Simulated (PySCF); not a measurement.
# H₅NO₂Si: electronic excitations at several levels of theory, part 2 of 2

PySCF 2.14.0. Atoms count from 0.

## 9. Ultraviolet spectrum: PBE0/def2-TZVPD

Job settings and geometry (Å):

```
{"job": {"kind": "uv", "xc": "PBE0", "basis": "def2-TZVPD"}, "charge": 0, "multiplicity": 1}
N      1.214614     0.034116    -0.362824
Si    -0.276727    -0.096365     0.497918
O     -1.020185     1.382302     0.375921
O     -1.099825    -1.376527    -0.162973
H      1.815890     0.833170    -0.191624
H      1.771924    -0.797802    -0.526682
H     -0.253487    -0.383978     1.948986
H     -0.982116     1.791449    -0.493967
H     -1.119707    -1.406303    -1.124322
```

Level: TDDFT PBE0/def2-TZVPD, vertical, gas phase, core orbitals frozen in the response.

Output:

```text
coarse grid: 7960 points
cycle   1  E = -497.4164500235  dE =  3.954e-01  |g| = 1.020e+00  |ddm| = 2.246e+00
cycle   2  E = -497.1622361705  dE =  2.542e-01  |g| = 1.556e+00  |ddm| = 1.631e+00
cycle   3  E = -497.6003138554  dE = -4.381e-01  |g| = 9.796e-02  |ddm| = 1.034e+00
cycle   4  E = -497.6013940547  dE = -1.080e-03  |g| = 6.293e-02  |ddm| = 8.075e-02
cycle   5  E = -497.6021725600  dE = -7.785e-04  |g| = 7.306e-03  |ddm| = 3.619e-02
cycle   6  E = -497.6021829073  dE = -1.035e-05  |g| = 1.033e-03  |ddm| = 5.171e-03
cycle   7  E = -497.6021831383  dE = -2.310e-07  |g| = 3.656e-04  |ddm| = 1.240e-03
final grid: 72200 points
cycle   8  E = -497.5966107081  dE = -3.236e-05  |g| = 7.665e-03  |ddm| = 3.639e-02
cycle   9  E = -497.5965954061  dE =  1.530e-05  |g| = 1.173e-02  |ddm| = 9.711e-03
cycle  10  E = -497.5966212894  dE = -2.588e-05  |g| = 4.387e-04  |ddm| = 6.117e-03
cycle  11  E = -497.5966213142  dE = -2.483e-08  |g| = 2.522e-04  |ddm| = 4.338e-04
cycle  12  E = -497.5966213255  dE = -1.132e-08  |g| = 4.867e-05  |ddm| = 1.641e-04
cycle  13  E = -497.5966213260  dE = -4.708e-10  |g| = 8.322e-06  |ddm| = 3.431e-05
converged SCF energy = -497.5966213260

Static polarisability (au): isotropic 43.316, principal 42.179 42.716 45.054

Singlet excitations
state   eV       nm        f      main configurations
  1   6.4792    191.4   0.05739   H->L 0.93
  2   7.4081    167.4   0.01141   H->L+1 0.68, H->L+2 0.25
  3   7.4199    167.1   0.01321   H->L+2 0.68, H->L+1 0.28
  4   7.6538    162.0   0.02268   H-1->L 0.93
  5   8.1255    152.6   0.07640   H-2->L 0.79, H-1->L+1 0.11
  6   8.2693    149.9   0.08942   H->L+3 0.96
  7   8.3640    148.2   0.00302   H->L+5 0.80, H->L+4 0.14
  8   8.5468    145.1   0.01821   H-1->L+1 0.57, H-2->L 0.16, H-1->L+2 0.14
  9   8.6086    144.0   0.01521   H->L+4 0.73, H->L+5 0.12
 10   8.6739    142.9   0.00072   H-1->L+2 0.39, H-4->L 0.26, H-2->L+1 0.10

Triplet excitations (Tamm-Dancoff, eV): 6.1409 7.0408 7.3208 7.3967
```

It took 19 s on 1 thread of Arm Neoverse V2, shared host; peak memory 0.77 GiB.

This run: HOMO -7.88 eV, LUMO -0.18 eV; lowest singlet 6.48 eV.

## 10. TDDFT and polarisability: PBE0/6-31+G*

The job, as its differences from that of step 9:

```diff
@@ -1,2 +1,2 @@
-{"job": {"kind": "uv", "xc": "PBE0", "basis": "def2-TZVPD"}, "charge": 0, "multiplicity": 1}
+{"job": {"kind": "uv", "xc": "PBE0", "basis": "6-31+G*"}, "charge": 0, "multiplicity": 1}
 N      1.214614     0.034116    -0.362824
```

Method: TDDFT PBE0/6-31+G*, vertical, gas phase, core orbitals frozen in the response.

Output:

```text
coarse grid: 7960 points
cycle   1  E = -497.3280857006  dE =  4.190e-01  |g| = 9.344e-01  |ddm| = 2.963e+00
cycle   2  E = -497.1209484658  dE =  2.071e-01  |g| = 1.390e+00  |ddm| = 2.199e+00
cycle   3  E = -497.4966716510  dE = -3.757e-01  |g| = 8.580e-02  |ddm| = 1.405e+00
cycle   4  E = -497.4976575767  dE = -9.859e-04  |g| = 5.058e-02  |ddm| = 1.104e-01
cycle   5  E = -497.4982083876  dE = -5.508e-04  |g| = 6.376e-03  |ddm| = 4.736e-02
cycle   6  E = -497.4982178559  dE = -9.468e-06  |g| = 6.041e-04  |ddm| = 1.125e-02
final grid: 72200 points
cycle   7  E = -497.4526942669  dE = -8.750e-06  |g| = 7.393e-03  |ddm| = 1.933e-02
cycle   8  E = -497.4526781002  dE =  1.617e-05  |g| = 1.154e-02  |ddm| = 1.552e-02
cycle   9  E = -497.4527057411  dE = -2.764e-05  |g| = 2.812e-04  |ddm| = 9.682e-03
cycle  10  E = -497.4527057517  dE = -1.059e-08  |g| = 1.572e-04  |ddm| = 3.952e-04
cycle  11  E = -497.4527057568  dE = -5.123e-09  |g| = 2.534e-05  |ddm| = 1.555e-04
cycle  12  E = -497.4527057570  dE = -1.476e-10  |g| = 3.351e-06  |ddm| = 4.741e-05
converged SCF energy = -497.4527057570

Static polarisability (au): isotropic 38.692, principal 37.719 37.731 40.626

Singlet excitations
state   eV       nm        f      main configurations
  1   6.3732    194.5   0.06667   H->L 0.95
  2   7.3385    169.0   0.00476   H->L+1 0.93
  3   7.3651    168.3   0.01364   H->L+2 0.97
  4   7.5500    164.2   0.02151   H-1->L 0.94
  5   8.0556    153.9   0.06578   H-2->L 0.86
  6   8.1762    151.6   0.13422   H->L+3 0.95
  7   8.5346    145.3   0.02007   H-1->L+2 0.76
  8   8.5649    144.8   0.00024   H->L+4 0.91
  9   8.5811    144.5   0.00093   H-1->L+1 0.59, H-4->L 0.19
 10   8.7246    142.1   0.02782   H-4->L 0.61, H-1->L+1 0.25

Triplet excitations (Tamm-Dancoff, eV): 6.0379 6.9996 7.2752 7.3154
```

Wall time 6 s (1 thread of Arm Neoverse V2, shared host); peak memory 0.45 GiB.

Key values: HOMO -7.87 eV, LUMO -0.26 eV; lowest singlet 6.37 eV.

## 11. Comparing the runs: electronic excitations

Excitations and ground-state properties, with basis size and wall time:

```csv
run,lowest singlet (eV),brightest (eV),f,gap (eV),α (Å³),μ (D),functions,time
wB97X-D/def2-SVPD,7.08,9.37,0.162,11.58,6.26,3.03,130,20 s
LC-wPBE/def2-SVPD,7.44,10.02,0.206,12.60,6.13,3.07,130,24 s
PBE0/6-31G*,7.65,9.10,0.096,9.14,4.68,3.35,70,4.5 s
PBE0/def2-SVP,7.39,8.93,0.083,8.85,4.78,3.27,85,5.4 s
PBE0/def2-TZVP,7.04,9.35,0.089,8.44,5.69,3.10,160,13 s
PBE0/aug-cc-pVDZ,6.24,7.91,0.074,7.42,6.48,2.90,141,11 s
PBE0/def2-TZVPD,6.48,8.27,0.089,7.71,6.42,2.94,205,19 s
PBE0/6-31+G*,6.37,8.18,0.134,7.60,5.73,3.27,86,6 s
```

## 12. Results

What follows sums up all 2 parts.

| quantity | value |
| --- | --- |
| point group | Cs |
| rotational constants (main isotopes) | 6.85, 6.23, 3.81 GHz |
| lowest singlet (wB97X-D/def2-SVPD) | 7.08 eV (175 nm), f = 0.061 |
| brightest single state of those computed | state 9, 9.37 eV, f = 0.162 |
| lowest triplet | 6.82 eV |
| vertical ionisation energy (ΔSCF) | 10.43 eV |
| range of the lowest singlet | 6.24 to 7.65 eV |

**Reading.** Single values in the summary come from the first sound run of each kind (wB97X-D/def2-SVPD), which need not be the best level. The start of the PBE0/def2-SVP relaxation was shaken at random by about 0.01 Å, so part of the energy gained, and of the first lengths quoted, undoes that. The optimisation took 15 steps and gained 0.269 eV; among the close pairs (by a distance rule), Si1–O3 changed most, from 1.596 to 1.659 Å. No frequency check was run at this level, so the end point may be a saddle. The lowest singlet, at 7.08 eV, is HOMO→LUMO 0.80, HOMO→LUMO+2 0.14 and is bright; of the 10 states computed, the strongest absorption comes from state 9 at 9.37 eV. The lowest triplet lies 0.26 eV below the lowest singlet (triplets in Tamm-Dancoff, singlets in full TDDFT). ΔSCF puts the ionisation energy at 10.43 eV, 0.57 eV above −ε(HOMO). The lowest singlet runs from 6.24 eV (PBE0/aug-cc-pVDZ) to 7.65 eV (PBE0/6-31G*), while the orbital gap spans 7.42 to 12.60 eV. The lowest state need not be the same one in every run. The runs solved for a few states only, so the brightest column depends on that window.
